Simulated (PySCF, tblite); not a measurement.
# CH₁₂GeN₂Si₂: geometry, infrared bands and NMR shifts

Wanted: the infrared bands and NMR shifts of CH₁₂GeN₂Si₂ (`C[Si@H](N[SiH3])[GeH2][NH2]`), by calculation.

Programs: tblite 0.8.0 and PySCF 2.14.0, with density-fitted response routines of our own. Each step states its level of theory. These are calculated values for one molecule in the gas phase, unless marked as measured. Atoms are numbered from 0 throughout.

### Step 1. The molecule as given

18 atoms, charge 0, multiplicity 1; geometry from: force field or distance geometry start.

Bonds of the start (Å): C0–Si1 1.85, Si1–N2 1.79, N2–Si3 1.80, Si1–Ge4 2.33, Ge4–N5 1.88, C0–H6 1.09, C0–H7 1.12, C0–H8 1.12, Si1–H9 1.46, N2–H10 1.03, Si3–H11 1.47, Si3–H12 1.48, Si3–H13 1.47, Ge4–H14 1.56, Ge4–H15 1.54, N5–H16 1.03, N5–H17 1.05.

### Step 2. Geometry optimisation with GFN2-xTB

What the job is given:

```
{"job": {"kind": "relax", "xc": "GFN2-xTB", "basis": "xTB"}, "charge": 0, "multiplicity": 1}
C     -0.740600    -1.337700    -1.512700
Si     0.139900    -0.217700    -0.339000
N      1.420200    -1.034400     0.611300
Si     2.823900     0.087500     0.625000
Ge    -1.365300     0.788900     1.129300
N     -2.594300     1.680200     0.013300
H     -0.406600    -2.376800    -1.502700
H     -0.569100    -0.921500    -2.534600
H     -1.835100    -1.263600    -1.277900
H      0.776600     0.849300    -1.103000
H      1.665900    -1.974500     0.270100
H      3.965700    -0.474600    -0.108000
H      3.176300     0.492100     2.002600
H      2.443100     1.310100    -0.093300
H     -0.607100     1.790700     2.050100
H     -2.115000    -0.238800     2.005600
H     -3.459800     1.814200     0.558700
H     -2.727400     1.032900    -0.806600
```

The run is started by

```bash
$ OMP_NUM_THREADS=1 python probes_run.py task.json out
```

One launch serves the whole session: the jobs run in the order shown.

Log:

```text
step      E/eV     max force
  0    -530.52754    1.720
  1    -530.71100    1.155
  2    -530.83877    0.863
  3    -530.90976    0.818
  4    -530.98116    0.645
  5    -531.02230    0.511
  6    -531.08018    0.849
  7    -531.14235    0.780
  8    -531.20459    0.687
  9    -531.24747    0.530
 10    -531.27549    0.411
 11    -531.29595    0.351
 12    -531.31548    0.377
 13    -531.33141    0.337
 14    -531.34250    0.232
 15    -531.35212    0.250
 16    -531.36061    0.275
 17    -531.36828    0.371
 18    -531.37533    0.309
 19    -531.38202    0.218
 20    -531.38823    0.225
 21    -531.39290    0.194
 22    -531.39784    0.176
 23    -531.40185    0.189
 24    -531.40547    0.156
 25    -531.40866    0.152
 26    -531.41200    0.166
 27    -531.41528    0.129
 28    -531.41784    0.121
 29    -531.41982    0.109
 30    -531.42179    0.117
 31    -531.42419    0.148
 32    -531.42719    0.151
 33    -531.43024    0.103
 34    -531.43253    0.120
 35    -531.43404    0.101
 36    -531.43530    0.092
 37    -531.43660    0.094
 38    -531.43802    0.077
 39    -531.43943    0.084
 40    -531.44071    0.092
 41    -531.44207    0.122
 42    -531.44366    0.114
 43    -531.44516    0.105
 44    -531.44616    0.079
 45    -531.44671    0.059
 46    -531.44711    0.045
 47    -531.44756    0.056
 48    -531.44810    0.068
 49    -531.44862    0.053
 50    -531.44898    0.034
 51    -531.44923    0.038
 52    -531.44947    0.049
 53    -531.44980    0.064
 54    -531.45021    0.062
 55    -531.45062    0.041
 56    -531.45092    0.037
 57    -531.45115    0.035
 58    -531.45142    0.046
 59    -531.45185    0.059
 60    -531.45253    0.061
 61    -531.45348    0.073
 62    -531.45451    0.071
 63    -531.45548    0.072
 64    -531.45641    0.091
 65    -531.45756    0.106
 66    -531.45908    0.096
 67    -531.46052    0.101
 68    -531.46121    0.093
 69    -531.46233    0.079
 70    -531.46327    0.080
 71    -531.46615    0.128
 72    -531.46837    0.150
 73    -531.47094    0.154
 74    -531.47303    0.137
 75    -531.47565    0.136
 76    -531.47893    0.115
 77    -531.47955    0.329
 78    -531.48282    0.145
 79    -531.48393    0.171
 80    -531.48609    0.136
 81    -531.48853    0.151
 82    -531.49496    0.182
 83    -531.49747    0.192
 84    -531.49965    0.137
 85    -531.50134    0.258
 86    -531.50266    0.088
 87    -531.50376    0.075
 88    -531.50514    0.082
 89    -531.50601    0.071
 90    -531.50714    0.057
 91    -531.50795    0.066
 92    -531.50858    0.042
 93    -531.50901    0.044
 94    -531.50940    0.065
 95    -531.50973    0.043
 96    -531.51011    0.045
 97    -531.51056    0.055
 98    -531.51113    0.070
 99    -531.51182    0.098
100    -531.51265    0.125
101    -531.51368    0.139
102    -531.51506    0.123
103    -531.51677    0.159
104    -531.51894    0.169
105    -531.52053    0.231
106    -531.52328    0.106
107    -531.52484    0.071
108    -531.52567    0.092
109    -531.52637    0.056
110    -531.52689    0.080
111    -531.52758    0.048
112    -531.52846    0.046
113    -531.52933    0.050
114    -531.52982    0.045
115    -531.53014    0.090
116    -531.53048    0.069
117    -531.53103    0.071
118    -531.53200    0.078
119    -531.53241    0.075
120    -531.53288    0.044
121    -531.53316    0.031
122    -531.53340    0.025
123    -531.53353    0.025
124    -531.53363    0.037
125    -531.53372    0.016
126    -531.53380    0.024
127    -531.53390    0.023
128    -531.53400    0.023
129    -531.53409    0.024
130    -531.53416    0.024
131    -531.53424    0.025
132    -531.53433    0.019
133    -531.53443    0.020
134    -531.53452    0.023
135    -531.53463    0.028
136    -531.53475    0.028
137    -531.53491    0.026
138    -531.53506    0.024
139    -531.53518    0.027
140    -531.53525    0.025
141    -531.53533    0.022
142    -531.53542    0.023
143    -531.53552    0.024
144    -531.53563    0.026
145    -531.53574    0.029
146    -531.53586    0.032
147    -531.53597    0.025
148    -531.53604    0.018
149    -531.53610    0.017
150    -531.53615    0.021
151    -531.53621    0.025
152    -531.53628    0.022
153    -531.53636    0.026
154    -531.53644    0.022
155    -531.53651    0.020
156    -531.53657    0.022
157    -531.53662    0.022
158    -531.53670    0.027
159    -531.53681    0.037
160    -531.53695    0.042
161    -531.53709    0.035
162    -531.53719    0.023
163    -531.53727    0.022
164    -531.53737    0.029
165    -531.53748    0.032
166    -531.53758    0.026
167    -531.53769    0.030
168    -531.53783    0.031
169    -531.53805    0.040
170    -531.53838    0.050
171    -531.53875    0.047
172    -531.53903    0.040
173    -531.53922    0.058
174    -531.53942    0.053
175    -531.53965    0.051
176    -531.53999    0.028
177    -531.54035    0.042
178    -531.54055    0.036
179    -531.54061    0.034
180    -531.54067    0.023
181    -531.54073    0.018
182    -531.54084    0.025
183    -531.54091    0.013
184    -531.54096    0.014
185    -531.54099    0.013
186    -531.54101    0.011
187    -531.54105    0.012
188    -531.54109    0.016
189    -531.54112    0.020
190    -531.54116    0.019
191    -531.54120    0.017
192    -531.54125    0.013
193    -531.54129    0.012
194    -531.54132    0.017
195    -531.54135    0.015
196    -531.54137    0.012
197    -531.54140    0.014
198    -531.54144    0.018
199    -531.54149    0.020
200    -531.54156    0.022
201    -531.54163    0.019
202    -531.54170    0.018
203    -531.54175    0.020
204    -531.54181    0.022
205    -531.54186    0.020
206    -531.54191    0.013
207    -531.54196    0.013
208    -531.54200    0.015
209    -531.54203    0.018
210    -531.54206    0.016
211    -531.54209    0.015
212    -531.54214    0.017
213    -531.54219    0.021
214    -531.54225    0.024
215    -531.54230    0.021
216    -531.54236    0.020
217    -531.54244    0.025
218    -531.54253    0.030
219    -531.54260    0.027
220    -531.54266    0.021
221    -531.54271    0.018
222    -531.54276    0.022
223    -531.54281    0.020
224    -531.54284    0.015
225    -531.54285    0.010
226    -531.54287    0.009
```

Relaxation path: (not every step is listed)

```
step  energy from step 0 (eV)  largest force (eV/Å)
   0                   0.0000                1.7198
   1                  -0.1835                1.1553
   2                  -0.3112                0.8627
   3                  -0.3822                0.8178
   4                  -0.4536                0.6454
   5                  -0.4948                0.5108
   6                  -0.5526                0.8490
   7                  -0.6148                0.7801
   8                  -0.6771                0.6870
  29                  -0.8923                0.1085
  50                  -0.9214                0.0336
  71                  -0.9386                0.1279
  92                  -0.9810                0.0422
 113                  -1.0018                0.0497
 134                  -1.0070                0.0234
 155                  -1.0090                0.0205
 176                  -1.0124                0.0279
 197                  -1.0139                0.0137
 218                  -1.0150                0.0300
 221                  -1.0152                0.0177
 222                  -1.0152                0.0220
 223                  -1.0153                0.0200
 224                  -1.0153                0.0147
 225                  -1.0153                0.0101
 226                  -1.0153                0.0088
```

Distances of close pairs at the start and the end, largest changes first:

```
   bond  before (Å)  after (Å)  change (Å)
 N2–Si3       1.797      1.733      -0.064
 Si1–N2       1.791      1.734      -0.058
 C0–Si1       1.846      1.903      +0.057
 Ge4–N5       1.884      1.828      -0.056
Ge4–H14       1.558      1.514      -0.044
 N5–H17       1.053      1.010      -0.043
  C0–H8       1.122      1.086      -0.036
  C0–H7       1.117      1.086      -0.031
```

The final coordinates are the input of the step that follows.

### Step 3. Harmonic vibrations with GFN2-xTB

What the job is given:

```
{"job": {"kind": "ir", "xc": "GFN2-xTB", "basis": "xTB"}, "charge": 0, "multiplicity": 1}
C     -0.791772    -1.598001    -1.546951
Si     0.079633    -0.053870    -0.855299
N      1.668016    -0.533834    -0.353149
Si     2.650602     0.054387     0.947378
Ge    -1.042640     0.860232     0.975586
N     -2.601923     1.574919     0.342836
H     -0.884787    -2.372682    -0.790242
H     -0.246802    -2.020876    -2.385597
H     -1.790882    -1.354065    -1.895931
H      0.175478     0.941474    -1.943017
H      2.151187    -1.108707    -1.023696
H      3.839844    -0.799909     0.936741
H      1.888123    -0.087378     2.188656
H      3.022849     1.458879     0.738348
H     -0.414441     2.064902     1.643723
H     -1.328837    -0.054539     2.176018
H     -3.172709     2.082534     1.004478
H     -3.209699     0.952851    -0.171539
```

Log:

```text
mode    cm-1     km/mol
  1      20.9      0.58
  2      41.3      0.72
  3      68.7      0.84
  4      87.7      0.56
  5     112.8      0.34
  6     116.8      2.21
  7     137.3      2.44
  8     184.8      7.35
  9     210.8     15.96
 10     235.2      1.71
 11     315.6     62.09
 12     348.3     42.95
 13     377.5     13.05
 14     508.6    232.06
 15     565.2     40.21
 16     574.0     30.32
 17     607.0    294.31
 18     613.5     66.32
 19     632.8     93.89
 20     661.9     37.25
 21     667.0    187.29
 22     702.8     65.64
 23     743.9     78.84
 24     763.1    196.74
 25     785.9    227.40
 26     790.2    220.07
 27     808.3    385.69
 28     821.3     73.83
 29     836.5    239.85
 30     873.3    204.31
 31     985.1    278.44
 32    1193.1    246.34
 33    1365.2     12.02
 34    1484.1      0.24
 35    1489.9      0.76
 36    1513.4     26.24
 37    1720.1    562.56
 38    1896.0    556.86
 39    2117.6    352.19
 40    2205.6    404.58
 41    2241.7    135.39
 42    2243.8    430.98
 43    3025.8     25.46
 44    3035.9     42.36
 45    3037.8     11.17
 46    3419.7      2.11
 47    3443.0      6.55
 48    3472.7      1.17
```

Hardware: 1 thread of Arm Neoverse N1, shared host.

Which atoms move in the most intense modes:

```
cm⁻¹  km/mol                        atoms
 607   294.3  H9 37 %, H14 33 %, H17 14 %
 808   385.7             H6 22 %, H8 12 %
 985   278.4  N2 52 %, H10 23 %, Si1 12 %
1720   562.6                     H15 96 %
1896   556.9                     H14 96 %
2118   352.2                      H9 96 %
2206   404.6                     H13 92 %
2244   431.0           H11 57 %, H12 38 %
```

### Step 4. Nuclear shieldings: PBE0/pcSseg-1

Same as in step 3 but for these lines:

```diff
@@ -1,2 +1,2 @@
-{"job": {"kind": "ir", "xc": "GFN2-xTB", "basis": "xTB"}, "charge": 0, "multiplicity": 1}
+{"job": {"kind": "nmr", "xc": "PBE0", "basis": "pcSseg-1"}, "charge": 0, "multiplicity": 1}
 C     -0.791772    -1.598001    -1.546951
```

Level: GIAO PBE0/pcSseg-1 NMR shielding, non-relativistic, gas phase.

Log:

```text
coarse grid: 65328 points
cycle   1  E = -2809.8003185911  dE = -4.094e-01  |g| = 1.042e+00  |ddm| = 3.855e+00
cycle   2  E = -2809.6922047899  dE =  1.081e-01  |g| = 1.219e+00  |ddm| = 1.421e+00
cycle   3  E = -2809.9195689792  dE = -2.274e-01  |g| = 1.602e-01  |ddm| = 1.000e+00
cycle   4  E = -2809.9248636793  dE = -5.295e-03  |g| = 5.280e-02  |ddm| = 1.683e-01
cycle   5  E = -2809.9252908586  dE = -4.272e-04  |g| = 8.712e-03  |ddm| = 4.189e-02
cycle   6  E = -2809.9253083669  dE = -1.751e-05  |g| = 2.017e-03  |ddm| = 1.117e-02
cycle   7  E = -2809.9253091375  dE = -7.706e-07  |g| = 1.001e-03  |ddm| = 2.516e-03
final grid: 134552 points
cycle   8  E = -2809.9252686704  dE =  2.265e-07  |g| = 1.529e-03  |ddm| = 2.751e-03
cycle   9  E = -2809.9252679262  dE =  7.443e-07  |g| = 2.412e-03  |ddm| = 3.355e-03
cycle  10  E = -2809.9252691739  dE = -1.248e-06  |g| = 7.610e-05  |ddm| = 2.015e-03
cycle  11  E = -2809.9252691749  dE = -9.986e-10  |g| = 1.581e-05  |ddm| = 7.597e-05
converged SCF energy = -2809.9252691749

GIAO shielding tensors (ppm)
atom      isotropic    diamagn.    paramagn.     s11        s22        s33       span
  0 C      186.137     254.619     -68.482    175.867    189.114    193.430     17.563
  1 Si     369.460     880.710    -511.250    329.908    361.957    416.514     86.606
  2 N      265.341     324.398     -59.057    241.248    258.247    296.526     55.278
  3 Si     405.521     879.517    -473.996    362.417    389.888    464.257    101.840
  4 Ge    1492.174    2760.374   -1268.199   1356.041   1452.621   1667.860    311.819
  5 N      281.504     316.826     -35.322    242.390    267.959    334.162     91.772
  6 H       31.269      31.995      -0.726     27.370     29.132     37.304      9.934
  7 H       31.150      30.092       1.058     26.656     28.513     38.281     11.625
  8 H       31.627      31.068       0.560     26.504     29.740     38.638     12.134
  9 H       26.277      29.633      -3.357     23.095     24.638     31.097      8.003
 10 H       32.371      32.002       0.370     22.262     30.435     44.417     22.155
 11 H       27.003      28.416      -1.413     23.335     24.986     32.688      9.353
 12 H       27.192      30.325      -3.133     23.254     27.102     31.220      7.966
 13 H       26.860      29.022      -2.162     23.436     24.685     32.458      9.021
 14 H       26.815      31.330      -4.516     20.000     23.230     37.215     17.215
 15 H       26.387      31.354      -4.966     19.249     22.479     37.433     18.184
 16 H       32.269      29.969       2.300     22.841     27.869     46.099     23.258
 17 H       32.674      32.476       0.198     23.119     30.171     44.732     21.613
```

Run time: 66 s. Hardware: 1 thread of Arm Neoverse N1, shared host; peak memory 0.85 GiB.

Shifts follow as δ = σ(reference) − σ, with reference shieldings (ppm) from runs at the same level and on the same kind of geometry: 1H TMS 31.72, 13C TMS 186.9, 29Si TMS 349.2, 15N NH3 267.7, 73Ge GeMe4 1331. The references are single molecules in the gas phase, so shifts against H2O, NH3, PH3, H3PO4 or CFCl3 are not on the usual liquid scales and can be off by tens of ppm. Atoms listed in one row are averaged.

```
        atoms                               environment  σ (ppm)  δ (ppm)
           C0                methyl carbon bonded to Si    186.1      0.8
           H9  hydrogen on a silicon bonded to C, Ge, N    26.28     5.44
          H15   hydrogen on a germanium bonded to N, Si    26.39     5.33
          H14   hydrogen on a germanium bonded to N, Si    26.81     4.90
H11, H12, H13         hydrogen on a silicon bonded to N    27.02     4.70
   H6, H7, H8  hydrogen on a methyl carbon bonded to Si    31.35     0.37
          H10     hydrogen on a nitrogen bonded to 2 Si    32.37    -0.65
     H16, H17       hydrogen on a nitrogen bonded to Ge    32.47    -0.75
          Si1             silicon bonded to C, Ge, N, H    369.5    -20.3
          Si3                  silicon bonded to N, 3 H    405.5    -56.4
           N2                nitrogen bonded to 2 Si, H    265.3      2.4
           N5                nitrogen bonded to Ge, 2 H    281.5    -13.8
          Ge4            germanium bonded to N, Si, 2 H     1492     -161
```

The run also stored atomic charges by several schemes (e):

```
atoms  Mulliken    IAO  Hirshfeld  ESP fit
   C0     -0.64  -0.72      -0.22    -0.74
  Si1      0.86   0.79       0.32     0.73
   N2     -0.85  -0.94      -0.33    -0.89
  Si3      0.62   0.75       0.35     0.52
  Ge4      0.11   0.45       0.27     0.41
   N5     -0.68  -0.80      -0.34    -1.07
```

Mayer bond orders: C0–Si1 0.95, Si1–N2 0.95, N2–Si3 0.96, Si1–Ge4 0.88, Ge4–N5 0.93.

### Step 5. Outcome

```
                                                              quantity                                           value
                             strongest single infrared mode (GFN2-xTB)                           1720 cm⁻¹, 563 km/mol
                                          zero-point energy (GFN2-xTB)                                   77.3 kcal/mol
                                13C shifts against TMS (PBE0/pcSseg-1)                                         0.8 ppm
1H shifts against TMS (PBE0/pcSseg-1, means over atoms taken as alike)  5.44, 5.33, 4.90, 4.70, 0.37, -0.65, -0.75 ppm
                               29Si shifts against TMS (PBE0/pcSseg-1)                                -20.3, -56.4 ppm
                                15N shifts against NH3 (PBE0/pcSseg-1)                                  2.4, -13.8 ppm
                             73Ge shifts against GeMe4 (PBE0/pcSseg-1)                                        -161 ppm
```

**Reading.** Relaxing lowered the energy by 1.015 eV in 226 steps; the close pair that moved most is N2–Si3, from 1.797 to 1.733 Å. All 48 modes are real, so the xTB geometry is a minimum. The strongest single mode, at 1720 cm⁻¹, moves mainly H15. Unscaled tight-binding wavenumbers are off by several per cent, some by more. Its intensities can rank the bands wrongly. At PBE0/pcSseg-1: Shielding is most anisotropic at Ge4 (span 312 ppm, paramagnetic term -1268 ppm). Spin-orbit coupling is left out, which matters for shieldings and couplings at and beside the heavy atoms.
